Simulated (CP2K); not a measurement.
# CH6BFSi (SMILES BC[SiH2]F): a chain of runs

Aim: a geometry optimisation (GFN1-xTB), then the harmonic vibrations of CH6BFSi. 

The calculation is run with CP2K 2026.2.

4 further runs of the same task are left out: 1 that didn't finish, 3 set aside as unsound or not needed.

### 1 The molecule

The species is CH6BFSi (10 atoms), meant as a singlet with charge 0. As SMILES, `BC[SiH2]F`. All atoms were displaced at random from a relaxed shape. The run starts from this shape.

Bond lengths: B1–C2 1.648 Å, C2–Si3 1.951 Å, Si3–F4 1.592 Å, B1–H5 1.120 Å, B1–H6 1.119 Å, C2–H7 1.087 Å, C2–H8 1.055 Å, Si3–H9 1.352 Å, Si3–H10 1.501 Å. Some angles: B1–C2–Si3 106.8°, C2–Si3–F4 105.5°, B1–C2–H7 111.2°, B1–C2–H8 114.8°, Si3–C2–H7 107.3°, Si3–C2–H8 104.5°, C2–B1–H5 116.0°, C2–B1–H6 117.3°, C2–Si3–H9 113.1°, C2–Si3–H10 110.5°.

### 2 A geometry optimisation at GFN1-xTB (run 1)

Contents of gas.inp:

```
&GLOBAL
  PROJECT_NAME gas
  RUN_TYPE GEO_OPT
  PRINT_LEVEL LOW
&END GLOBAL

! ionic moves
&MOTION
  &GEO_OPT
    OPTIMIZER BFGS
    MAX_ITER 100
    MAX_FORCE 1.0E-04
    RMS_FORCE 6.7E-05
  &END GEO_OPT
  &PRINT
    &TRAJECTORY
      &EACH
        GEO_OPT 1
      &END EACH
    &END TRAJECTORY
    &FORCES ON
      &EACH
        GEO_OPT 1
      &END EACH
    &END FORCES
    &RESTART OFF
    &END RESTART
    &RESTART_HISTORY OFF
    &END RESTART_HISTORY
  &END PRINT
&END MOTION

&FORCE_EVAL
  METHOD Quickstep
  &DFT
    CHARGE 0
    MULTIPLICITY 1
    &QS
      METHOD XTB
      EPS_DEFAULT 1.0E-10
      &XTB
        GFN_TYPE 1
        CHECK_ATOMIC_CHARGES F
      &END XTB
    &END QS
    ! cluster boundary conditions
    &POISSON
      PERIODIC NONE
      POISSON_SOLVER ANALYTIC
    &END POISSON
    &SCF
      SCF_GUESS ATOMIC
      EPS_SCF 1.0E-07
      MAX_SCF 150
      &DIAGONALIZATION
        ALGORITHM STANDARD
      &END DIAGONALIZATION
      &MIXING
        METHOD DIRECT_P_MIXING
        ALPHA 0.4
      &END MIXING
    &END SCF
    &PRINT
      &MOMENTS
        PERIODIC F
        REFERENCE COM
        MAX_MOMENT 1
      &END MOMENTS
      &MULLIKEN OFF
      &END MULLIKEN
      &HIRSHFELD OFF
      &END HIRSHFELD
    &END PRINT
  &END DFT
  ! structure
  &SUBSYS
    &CELL
      ABC [angstrom] 12.4 10.9 11.2
      PERIODIC NONE
    &END CELL
    &COORD
      UNIT bohr
      B     -2.9198687     1.1011472    -0.0337732
      C     -0.8371298    -1.1159305    -0.6971710
      Si     2.3893546     0.0020919     0.6944403
      F      4.4087613    -2.0258998    -0.2309718
      H     -3.1750914     2.6033604    -1.5035587
      H     -3.9279091     0.9617497     1.8188879
      H     -0.5896890    -1.3214893    -2.7258487
      H     -1.1780194    -2.8717847     0.1826345
      H      2.4353279    -0.0100798     3.2490893
      H      3.1907478     2.4489717    -0.4970471
    &END COORD
    &TOPOLOGY
      &CENTER_COORDINATES
      &END CENTER_COORDINATES
    &END TOPOLOGY
  &END SUBSYS
&END FORCE_EVAL
```

Run with:

```bash
$ OMP_NUM_THREADS=1 cp2k.psmp -i gas.inp > gas.out 2>&1
```

The program printed:

```text
CP2K| version string:                                       CP2K version 2026.2
 CP2K| Input file name                                                   gas.inp

 GLOBAL| Basis set file name                                           BASIS_SET
 GLOBAL| Potential file name                                           POTENTIAL
 GLOBAL| Coordinate file name                                      __STD_INPUT__
 GLOBAL| Method name                                                        CP2K
 GLOBAL| Project name                                                        gas
 GLOBAL| Run type                                                        GEO_OPT
 GLOBAL| FFT library                                                       FFTW3
 GLOBAL| Diagonalization library                                       ScaLAPACK
 GLOBAL| Global print level                                                  LOW
 GLOBAL| Total number of message passing processes                             1
 GLOBAL| Number of threads for this process                                    1
 GLOBAL| CPU model name                                                  UNKNOWN

 GENERATE|  Preliminary Number of Bonds generated:                             0
 GENERATE|  Achieved consistency in connectivity generation.

 TOTAL NUMBERS AND MAXIMUM NUMBERS

  Total number of            - Atomic kinds:                                   5
                             - Atoms:                                         10
                             - Shell sets:                                    21
                             - Shells:                                        21
                             - Primitive Cartesian functions:                150
                             - Cartesian basis functions:                     34
                             - Spherical basis functions:                     33

  Maximum angular momentum of the orbital basis functions:                     2

 SCF PARAMETERS         Density guess:                                    ATOMIC
                        --------------------------------------------------------
                        max_scf:                                             150
                        max_scf_history:                                       0
                        max_diis:                                              4
                        --------------------------------------------------------
                        eps_scf:                                        1.00E-07
                        eps_scf_history:                                0.00E+00
                        eps_diis:                                       1.00E-01
                        eps_eigval:                                     1.00E-05
                        --------------------------------------------------------
                        level_shift [a.u.]:                             0.000000
                        --------------------------------------------------------
                        Mixing method:                           DIRECT_P_MIXING
                        --------------------------------------------------------
                        No outer SCF

 BFGS| Use rational function optimization for step estimation:                NO
 BFGS| Use model Hessian for initial guess:                                  YES
 BFGS| Restart Hessian:                                                       NO
 BFGS| Trust radius:                                                       0.472

 *******************************************************************************
 ***                     STARTING GEOMETRY OPTIMIZATION                      ***
 ***                                   BFGS                                  ***
 *******************************************************************************

 Extrapolation method: initial_guess

 Number of electrons:                                                         24
 Number of occupied orbitals:                                                 12
 Number of molecular orbitals:                                                12

 Number of orbital functions:                                                 33
 Number of independent orbital functions:                                     33

 SCF WAVEFUNCTION OPTIMIZATION

  Step     Update method      Time    Convergence         Total energy    Change
  ------------------------------------------------------------------------------
     1 P_Mix/Diag. 0.40E+00    0.0     0.45720047       -13.7335482799 -1.37E+01
     2 P_Mix/Diag. 0.40E+00    0.0     0.27515026       -13.6946083087  3.89E-02
     3 P_Mix/Diag. 0.40E+00    0.0     0.03992110       -13.7329545293 -3.83E-02
     4 DIIS/Diag.  0.48E-02    0.0     0.03288693       -13.7549106617 -2.20E-02
     5 DIIS/Diag.  0.83E-01    0.0     0.01809624       -13.7827166771 -2.78E-02
     6 DIIS/Diag.  0.44E-01    0.0     0.02253491       -13.7864181316 -3.70E-03
     7 DIIS/Diag.  0.72E-02    0.0     0.00557175       -13.7878155482 -1.40E-03
     8 DIIS/Diag.  0.23E-02    0.0     0.00161446       -13.7878481657 -3.26E-05
     9 DIIS/Diag.  0.44E-03    0.0     0.00042607       -13.7878532121 -5.05E-06
[... 12 lines left out ...]
  Core Hamiltonian energy:                                    -13.93377265575849
[... 53 lines left out ...]
  *** SCF run converged in    11 steps ***
[... 31 lines left out ...]
 OPT| Convergence limit for maximum step size                       0.0030000000
[... 49 lines left out ...]
  DFTB3 3rd order energy:                                       0.00275498825531
[... 34 lines left out ...]
 OPT| Convergence limit for maximum gradient                        0.0001000000
[... 48 lines left out ...]
 TB_DIPOLE| Ref. Point [Bohr]      12.89005349       9.93825124      10.37346033
[... 51 lines left out ...]
  Step     Update method      Time    Convergence         Total energy    Change
[... 34 lines left out ...]
 OPT| Total energy [hartree]                                      -13.8035282584
[... 58 lines left out ...]
  Electronic energy:                                            0.01083619950942
[... 32 lines left out ...]
 OPT| RMS step size is converged                                              NO
[... 48 lines left out ...]
 TB_DIPOLE| Dipole type                                             non-periodic
[... 33 lines left out ...]
 OPT| RMS gradient is converged                                               NO
[... 44 lines left out ...]
 TB_DIPOLE| Derivative [a.u.]       0.00000000       0.00000000       0.00000000
[... 61 lines left out ...]
  Repulsive potential energy:                                   0.11711163853936
[... 32 lines left out ...]
 OPT| Convergence limit for RMS step size                           0.0015000000
[... 47 lines left out ...]
  Total energy:                                               -13.80370106366095
[... 34 lines left out ...]
 OPT| Convergence limit for RMS gradient                            0.0000670000
[... 43 lines left out ...]
 TB_DIPOLE| Moment [Debye]         -0.28634370       0.40236200       0.23509905
[... 61 lines left out ...]
  Core Hamiltonian energy:                                    -13.93155819688459
[... 30 lines left out ...]
 OPT| Maximum step size is converged                                          NO
[... 46 lines left out ...]
  Dispersion energy:                                           -0.00274285437640
[... 34 lines left out ...]
 OPT| Maximum gradient is converged                                           NO
[... 45 lines left out ...]
 TB_DIPOLE| Moment [a.u.]          -0.11295919       0.15938653       0.09416383
[... 60 lines left out ...]
  *** SCF run converged in     7 steps ***
[... 31 lines left out ...]
 OPT| Convergence limit for maximum step size                       0.0030000000
[... 44 lines left out ...]
  DFTB3 3rd order energy:                                       0.00271487964730
[... 34 lines left out ...]
 OPT| Convergence limit for maximum gradient                        0.0001000000
[... 45 lines left out ...]
 TB_DIPOLE| Ref. Point [Bohr]      12.89184603       9.92852048      10.37695492
[... 51 lines left out ...]
  Step     Update method      Time    Convergence         Total energy    Change
[... 30 lines left out ...]
 OPT| Total energy [hartree]                                      -13.8037264943
[... 55 lines left out ...]
  Electronic energy:                                            0.01094251144519
[... 32 lines left out ...]
 OPT| RMS step size is converged                                              NO
[... 47 lines left out ...]
 TB_DIPOLE| Dipole type                                             non-periodic
[... 33 lines left out ...]
 OPT| RMS gradient is converged                                               NO
[... 43 lines left out ...]
 TB_DIPOLE| Derivative [a.u.]       0.00000000       0.00000000       0.00000000
[... 61 lines left out ...]
  Repulsive potential energy:                                   0.11673766427979
[... 32 lines left out ...]
 OPT| Convergence limit for RMS step size                           0.0015000000
[... 46 lines left out ...]
  Total energy:                                               -13.80373700095098
[... 34 lines left out ...]
 OPT| Convergence limit for RMS gradient                            0.0000670000
[... 43 lines left out ...]
 TB_DIPOLE| Moment [Debye]         -0.27798982       0.43365386       0.18913291
[... 61 lines left out ...]
  Core Hamiltonian energy:                                    -13.93150460835594
[... 30 lines left out ...]
 OPT| Maximum step size is converged                                          NO
[... 46 lines left out ...]
  Dispersion energy:                                           -0.00274297100995
[... 2 lines left out ...]
  Total energy:                                               -13.80373901623328

 TB_DIPOLE| Dipole type                                             non-periodic
 TB_DIPOLE| Ref. Point [Bohr]      12.88813956       9.91899875      10.39379966
 TB_DIPOLE| Moment [a.u.]          -0.10821888       0.17110963       0.07227643
 TB_DIPOLE| Moment [Debye]         -0.27506493       0.43491725       0.18370834
 TB_DIPOLE| Derivative [a.u.]       0.00000000       0.00000000       0.00000000

 ENERGY| Total FORCE_EVAL ( QS ) energy [hartree]            -13.803739016233298

 OPT| **************************************************************************
 OPT| Step number                                                             25
 OPT| Optimization method                                                   BFGS
 OPT| Total energy [hartree]                                      -13.8037390162
 OPT| Effective energy change [hartree]                            -0.0000001888
 OPT| Predicted energy change [hartree]                            -0.0000001471
 OPT| Scaling factor                                                0.0000000000
 OPT| Step size                                                     0.0028399986
 OPT| Trust radius                                                  0.4724315332
 OPT| Decrease in energy                                                     YES
 OPT| Used time [s]                                                        0.027
 OPT|
 OPT| Maximum step size                                             0.0028399986
 OPT| Convergence limit for maximum step size                       0.0030000000
 OPT| Maximum step size is converged                                         YES
 OPT|
 OPT| RMS step size                                                 0.0011942020
 OPT| Convergence limit for RMS step size                           0.0015000000
 OPT| RMS step size is converged                                             YES
 OPT|
 OPT| Maximum gradient                                              0.0000784811
 OPT| Convergence limit for maximum gradient                        0.0001000000
 OPT| Maximum gradient is converged                                          YES
 OPT|
 OPT| RMS gradient                                                  0.0000268697
 OPT| Convergence limit for RMS gradient                            0.0000670000
 OPT| RMS gradient is converged                                              YES
 OPT| **************************************************************************
 OPT| Estimated peak process memory after this step [MiB]                    153

 *******************************************************************************
 ***                    GEOMETRY OPTIMIZATION COMPLETED                      ***
 *******************************************************************************

 write_final_structure: Optimization converged, writing XYZ file gladly:
  gas-FINAL-1_25.xyz

 write_final_structure: Optimization converged, writing CIF file gladly:
  gas-FINAL-1_25.cif

 write_final_structure: Done!

                    Reevaluating energy at the minimum

 Extrapolation method: ASPC

 Number of electrons:                                                         24
 Number of occupied orbitals:                                                 12
 Number of molecular orbitals:                                                12

 Number of orbital functions:                                                 33
 Number of independent orbital functions:                                     33

 SCF WAVEFUNCTION OPTIMIZATION

  Step     Update method      Time    Convergence         Total energy    Change
  ------------------------------------------------------------------------------
     1 P_Mix/Diag. 0.40E+00    0.0     0.00034012       -13.8037387404 -1.38E+01
     2 P_Mix/Diag. 0.40E+00    0.0     0.00020580       -13.8037388507 -1.10E-07
     3 DIIS/Diag.  0.31E-05    0.0     0.00012321       -13.8037389169 -6.62E-08
     4 DIIS/Diag.  0.18E-05    0.0     0.00000363       -13.8037390162 -9.93E-08
     5 DIIS/Diag.  0.31E-05    0.0     0.00000270       -13.8037390162  6.39E-12
     6 DIIS/Diag.  0.51E-06    0.0     0.00000037       -13.8037390162 -8.32E-12
     7 DIIS/Diag.  0.36E-07    0.0     0.00000001       -13.8037390162 -3.29E-13

  *** SCF run converged in     7 steps ***

  Core Hamiltonian energy:                                    -13.93152873238840
  Repulsive potential energy:                                   0.11685417909146
  Electronic energy:                                            0.01096374264880
  DFTB3 3rd order energy:                                       0.00271476542480
  Dispersion energy:                                           -0.00274297100995
  Correction for halogen bonding:                               0.00000000000000

  Total energy:                                               -13.80373901623329

 TB_DIPOLE| Dipole type                                             non-periodic
 TB_DIPOLE| Ref. Point [Bohr]      12.88813956       9.91899875      10.39379966
 TB_DIPOLE| Moment [a.u.]          -0.10821890       0.17110968       0.07227635
 TB_DIPOLE| Moment [Debye]         -0.27506498       0.43491738       0.18370814
 TB_DIPOLE| Derivative [a.u.]       0.00000000       0.00000000       0.00000000

 ENERGY| Total FORCE_EVAL ( QS ) energy [hartree]            -13.803739016233292

 MEMORY| Estimated peak process memory [MiB]                                 153

 -------------------------------------------------------------------------------
 -                                                                             -
 -                                T I M I N G                                  -
 -                                                                             -
 -------------------------------------------------------------------------------
 SUBROUTINE                       CALLS  ASD         SELF TIME        TOTAL TIME
                                MAXIMUM       AVERAGE  MAXIMUM  AVERAGE  MAXIMUM
 CP2K                                 1  1.0    0.006    0.006    0.917    0.917
 cp_geo_opt                           1  2.0    0.000    0.000    0.794    0.794
 geoopt_bfgs                          1  3.0    0.007    0.007    0.794    0.794
 cp_eval_at                          27  4.0    0.005    0.005    0.767    0.767
 qs_forces                           26  5.0    0.003    0.003    0.739    0.739
 qs_energies                         27  6.0    0.002    0.002    0.683    0.683
 scf_env_do_scf                      27  7.0    0.001    0.001    0.473    0.473
 scf_env_do_scf_inner_loop          216  8.0    0.018    0.018    0.471    0.471
 qs_scf_new_mos                     216  9.0    0.004    0.004    0.363    0.363
 cp_dbcsr_plus_fm_fm_t              269 10.8    0.004    0.004    0.203    0.203
 dbcsr_multiply_generic             363 11.8    0.016    0.016    0.203    0.203
 calculate_dm_sparse                243 10.0    0.001    0.001    0.183    0.183
 qs_init_subsys                       1  2.0    0.004    0.004    0.116    0.116
 build_gfn1_xtb_matrices             53  7.0    0.100    0.100    0.115    0.115
 init_scf_run                        27  7.0    0.001    0.001    0.110    0.110
 -------------------------------------------------------------------------------

 -------------------------------------------------------------------------------
```

It took 1.3 s on 1 thread of Arm Neoverse N1, shared host; peak memory 0.15 GiB.

Step by step:

| step | energy from the first frame kept (eV) | largest force (eV/Å) |
| --- | --- | --- |
| 1 | 0.0000 | 1.4227 |
| 3 | -0.0602 | 0.0951 |
| 5 | -0.0620 | 0.0424 |
| 7 | -0.0643 | 0.1025 |
| 9 | -0.0661 | 0.0348 |
| 11 | -0.0665 | 0.0285 |
| 13 | -0.0666 | 0.0091 |
| 15 | -0.0667 | 0.0133 |
| 17 | -0.0668 | 0.0225 |
| 19 | -0.0669 | 0.0108 |
| 21 | -0.0670 | 0.0226 |
| 23 | -0.0671 | 0.0169 |
| 25 | -0.0671 | 0.0041 |
| 26 | -0.0671 | 0.0041 |

After the run. Bond lengths: B1–C2 1.539 Å, C2–Si3 1.920 Å, Si3–F4 1.587 Å, B1–H5 1.188 Å, B1–H6 1.188 Å, C2–H7 1.100 Å, C2–H8 1.100 Å, Si3–H9 1.446 Å, Si3–H10 1.446 Å. Some angles: B1–C2–Si3 114.1°, C2–Si3–F4 106.9°, B1–C2–H7 111.8°, B1–C2–H8 111.9°, Si3–C2–H7 105.4°, Si3–C2–H8 105.5°, C2–B1–H5 120.9°, C2–B1–H6 120.9°, C2–Si3–H9 112.6°, C2–Si3–H10 112.5°.

(Continued in part 2 of 2.)
